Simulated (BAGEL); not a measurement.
**singlet [GeSiH5]+, step by step**

We compute a single-point energy (singlet [GeSiH5]+, HF/def2-SVP), then the energy (doublet GeSiH5, NEVPT2(3,3)/def2-SVP), then a single-point energy (doublet GeSiH5, CASPT2(3,3)/def2-SVP) of GeH5Si. 

The results are computed with BAGEL 1.2.2.

## 1. The system as given

[GeSiH5]+ has 7 atoms, charge +1, and is taken as a singlet. SMILES of the parent species: `[SiH2][GeH3]`. One bond was lengthened or shortened from a relaxed shape. That shape belongs to the parent species and isn't relaxed for this state.

Bond lengths: Si1–Ge2 2.370 Å, Si1–H3 1.489 Å, Si1–H4 1.266 Å, Ge2–H5 1.537 Å, Ge2–H6 1.541 Å, Ge2–H7 1.537 Å. Angles: Si1–Ge2–H5 109.6°, Si1–Ge2–H6 112.0°, Si1–Ge2–H7 109.7°, Ge2–Si1–H3 113.4°, Ge2–Si1–H4 113.3°, H5–Ge2–H6 108.4°, H5–Ge2–H7 108.7°, H6–Ge2–H7 108.4°, H3–Si1–H4 109.6°.

## 2. A single-point energy at HF/def2-SVP (density fitting with svp-jkfit) (run 1)

Contents of hf.json:

```json
{ "bagel": [

{
  "title": "molecule",
  "basis": "svp",
  "df_basis": "svp-jkfit",
  "angstrom": false,
  "geometry": [
    { "atom": "Si", "xyz": [    -0.56494307,    -2.79257113,    -0.44540845 ] },
    { "atom": "Ge", "xyz": [     0.15957792,     1.62617547,    -0.32125344 ] },
    { "atom": "H", "xyz": [    -0.05868544,    -4.07720695,     2.00613325 ] },
    { "atom": "H", "xyz": [    -2.75219713,    -3.37259421,    -1.21962924 ] },
    { "atom": "H", "xyz": [    -0.31587717,     2.76454649,    -2.95042940 ] },
    { "atom": "H", "xyz": [    -1.58369443,     2.96447951,     1.58907070 ] },
    { "atom": "H", "xyz": [     2.91517656,     2.14471632,     0.43539290 ] }
  ]
},

{ "title": "hf", "charge": 1 },

{ "title": "print", "file": "orbitals.molden", "orbitals": true }

]}
```

Command:

```
$ BAGEL_NUM_THREADS=1 BAGEL hf.json > hf.out
```

Output:

```text
* using 1 threads per process

  ===============================================================
  ===============================================================

  *** Geometry ***

  { "atom" : "Si", "xyz" : [     -0.564943,     -2.792571,     -0.445408 ] },
  { "atom" : "Ge", "xyz" : [      0.159578,      1.626175,     -0.321253 ] },
  { "atom" : "H", "xyz" : [     -0.058685,     -4.077207,      2.006133 ] },
  { "atom" : "H", "xyz" : [     -2.752197,     -3.372594,     -1.219629 ] },
  { "atom" : "H", "xyz" : [     -0.315877,      2.764546,     -2.950429 ] },
  { "atom" : "H", "xyz" : [     -1.583694,      2.964480,      1.589071 ] },
  { "atom" : "H", "xyz" : [      2.915177,      2.144716,      0.435393 ] },

  Number of auxiliary basis functions:      484

  Since a DF basis is specified, we compute 2- and 3-index integrals:
    o Being stored without compression. Storage requirement is 0.022 GB

  Number of basis functions:       75
  Number of electrons      :       51

    * METHOD: MOLECULE                             0.22

  *** RHF ***

  === Nuclear Repulsion ===
   163.0559389528

      * DIIS with orbital gradients will be used.

  === RHF iteration (svp) ===
      0      -2366.41660435          0.01050356           0.07
      1      -2366.48838813          0.00264302           0.07
      2      -2366.49266543          0.00080497           0.07
      3      -2366.49312424          0.00024680           0.07
      4      -2366.49316724          0.00011012           0.07
      5      -2366.49318055          0.00004068           0.07
      6      -2366.49318388          0.00001373           0.07
      7      -2366.49318426          0.00000335           0.07
      8      -2366.49318428          0.00000073           0.07
      9      -2366.49318428          0.00000019           0.07
     10      -2366.49318428          0.00000005           0.07
     11      -2366.49318428          0.00000002           0.07
     12      -2366.49318428          0.00000001           0.07
    * SCF iteration converged.

    * Permanent dipole moment:
           (    0.187905,     2.148246,     0.250405) a.u.

    * METHOD: HF                                   1.11

    * METHOD: PRINT                                0.02

  ===============================================================
```

Run time: 1.5 s. Hardware: 1 thread of Arm Neoverse V1, shared host; peak memory 0.11 GiB.

## 3. Doublet neutral GeSiH5: a single-point energy at NEVPT2(3,3)/def2-SVP (density fitting with svp-jkfit) (run 2)

Contents of input.json:

```json
{ "bagel": [

{
  "title": "molecule",
  "basis": "svp",
  "df_basis": "svp-jkfit",
  "geometry": [
    { "atom": "Si", "xyz": [ -0.56494307, -2.79257113, -0.44540845 ] },
    { "atom": "Ge", "xyz": [  0.15957792,  1.62617547, -0.32125344 ] },
    { "atom": "H", "xyz": [ -0.05868544, -4.07720695,  2.00613325 ] },
    { "atom": "H", "xyz": [ -2.75219713, -3.37259421, -1.21962924 ] },
    { "atom": "H", "xyz": [ -0.31587717,  2.76454649, -2.95042940 ] },
    { "atom": "H", "xyz": [ -1.58369443,  2.96447951,  1.58907070 ] },
    { "atom": "H", "xyz": [  2.91517656,  2.14471632,  0.43539290 ] }
  ]
},
{
  "title": "hf",
  "charge": 1
},
{
  "title": "casscf",
  "nstate": 1,
  "nact": 3,
  "nclosed": 24,
  "nspin": 1,
  "active": [20, 26, 27],
  "maxiter": 200,
  "natocc": true
},
{
  "title": "nevpt2",
  "nstate": 1,
  "nact": 3,
  "nclosed": 24,
  "nspin": 1,
  "active": [20, 26, 27],
  "maxiter": 200,
  "natocc": true,
  "ncore": 14
},
{
  "title": "print",
  "file": "orbitals.molden",
  "orbitals": true
}

]}
```

Command:

```
$ BAGEL_NUM_THREADS=1 BAGEL input.json > input.out
```

Output:

```text
* using 1 threads per process

  ===============================================================
  ===============================================================

  *** Geometry ***

  { "atom" : "Si", "xyz" : [     -0.564943,     -2.792571,     -0.445408 ] },
  { "atom" : "Ge", "xyz" : [      0.159578,      1.626175,     -0.321253 ] },
  { "atom" : "H", "xyz" : [     -0.058685,     -4.077207,      2.006133 ] },
  { "atom" : "H", "xyz" : [     -2.752197,     -3.372594,     -1.219629 ] },
  { "atom" : "H", "xyz" : [     -0.315877,      2.764546,     -2.950429 ] },
  { "atom" : "H", "xyz" : [     -1.583694,      2.964480,      1.589071 ] },
  { "atom" : "H", "xyz" : [      2.915177,      2.144716,      0.435393 ] },

  Number of auxiliary basis functions:      484

[... 21 lines left out ...]
    * SCF iteration converged.
[... 1 line left out ...]
    * Permanent dipole moment:
[... 28 lines left out ...]
    * Second-order optimization converged. *
[... 11 lines left out ...]
     * ci vector, state   0, <S^2> = 0.7500
       2a.    -0.9959693812
       .a2    -0.0838065002

    * METHOD: CASSCF                               6.31

    * freezing 14 orbitals

  === DF-NEVPT2 calculation ===

    * 3-index integral transformation done
    * assembly done

      NEVPT2 correlation energy:   -0.3151264455      0.11

          (+0)     -0.2472461860
          (+0)'    -0.0132842410
          (+1)     -0.0084100249
          (+1)'    -0.0001735798
          (+2)     -0.0004036415
          (-1)     -0.0317869835
          (-1)'    -0.0037672278
          (-2)     -0.0100545609

      NEVPT2 total energy:       -2367.1062913943

    * METHOD: NEVPT2                               0.24

    * METHOD: PRINT                                0.02

  ===============================================================
```

Run time: 8.1 s. Hardware: 1 thread of Arm Neoverse V1, shared host; peak memory 0.14 GiB.

## 4. Doublet neutral GeSiH5: the energy at CASPT2(3,3)/def2-SVP (density fitting with svp-jkfit) (run 3)

Changes to input.json since step 3:

```diff
@@ -31,13 +31,2 @@
 {
-  "title": "nevpt2",
-  "nstate": 1,
-  "nact": 3,
-  "nclosed": 24,
-  "nspin": 1,
-  "active": [20, 26, 27],
-  "maxiter": 200,
-  "natocc": true,
-  "ncore": 14
-},
-{
   "title": "print",
@@ -45,2 +34,12 @@
   "orbitals": true
+},
+{
+  "title": "smith",
+  "method": "caspt2",
+  "ms": true,
+  "xms": true,
+  "sssr": true,
+  "shift": 0.2,
+  "shift_imag": true,
+  "ncore": 14
 }
```

Command:

```
$ BAGEL_NUM_THREADS=1 BAGEL input.json > input.out
```

Output:

```text
* using 1 threads per process

  ===============================================================
  ===============================================================

  *** Geometry ***

  { "atom" : "Si", "xyz" : [     -0.564943,     -2.792571,     -0.445408 ] },
  { "atom" : "Ge", "xyz" : [      0.159578,      1.626175,     -0.321253 ] },
  { "atom" : "H", "xyz" : [     -0.058685,     -4.077207,      2.006133 ] },
  { "atom" : "H", "xyz" : [     -2.752197,     -3.372594,     -1.219629 ] },
  { "atom" : "H", "xyz" : [     -0.315877,      2.764546,     -2.950429 ] },
  { "atom" : "H", "xyz" : [     -1.583694,      2.964480,      1.589071 ] },
  { "atom" : "H", "xyz" : [      2.915177,      2.144716,      0.435393 ] },

  Number of auxiliary basis functions:      484

[... 21 lines left out ...]
    * SCF iteration converged.
[... 1 line left out ...]
    * Permanent dipole moment:
[... 28 lines left out ...]
    * Second-order optimization converged. *
[... 11 lines left out ...]
     * ci vector, state   0, <S^2> = 0.7500
[... 16 lines left out ...]
    * Zeroth order energy : state  0       -1.0815473888
[... 4 lines left out ...]
       #      aibj      arbs      arbi      airj      risj      airs      arst      rist         Etot      error   time
[... 2 lines left out ...]
       0  -0.24720  -0.01279  -0.03328  -0.00912  -0.00054  -0.01183  -0.00364  -0.00017   -0.3185692  0.0017292   0.05
       1  -0.24745  -0.01296  -0.03345  -0.00928  -0.00058  -0.01209  -0.00375  -0.00018   -0.3197404  0.0002977   0.04
       2  -0.24746  -0.01297  -0.03345  -0.00929  -0.00058  -0.01209  -0.00375  -0.00018   -0.3197813  0.0000637   0.04
       3  -0.24746  -0.01297  -0.03345  -0.00928  -0.00059  -0.01209  -0.00376  -0.00018   -0.3197828  0.0000139   0.04
       4  -0.24746  -0.01297  -0.03345  -0.00928  -0.00059  -0.01209  -0.00376  -0.00018   -0.3197829  0.0000031   0.05
       5  -0.24746  -0.01297  -0.03345  -0.00928  -0.00059  -0.01209  -0.00376  -0.00018   -0.3197829  0.0000006   0.05

      ------------------------------------------------------------------------------------------------------------------

    * CASPT2 energy : state  0    -2367.1129194458
        w/o shift correction      -2367.1109478759
        reference weight              0.9045274376

    * METHOD: SMITH                                0.47

  ===============================================================
```

Wall time 8.4 s (1 thread of Arm Neoverse V1, shared host); peak memory 0.14 GiB.

## 5. Results

| quantity | value |
| --- | --- |
| run 1, HF/def2-SVP: total energy | -2366.49318 Eh |
| run 1, HF/def2-SVP: HOMO energy | -17.36 eV |
| run 1, HF/def2-SVP: LUMO energy | -7.04 eV |
| run 1, HF/def2-SVP: HOMO–LUMO gap | 10.32 eV |
| doublet neutral GeSiH5, run 2: total energy | -2367.10629 Eh |
| doublet neutral GeSiH5, run 3: total energy | -2367.11292 Eh |
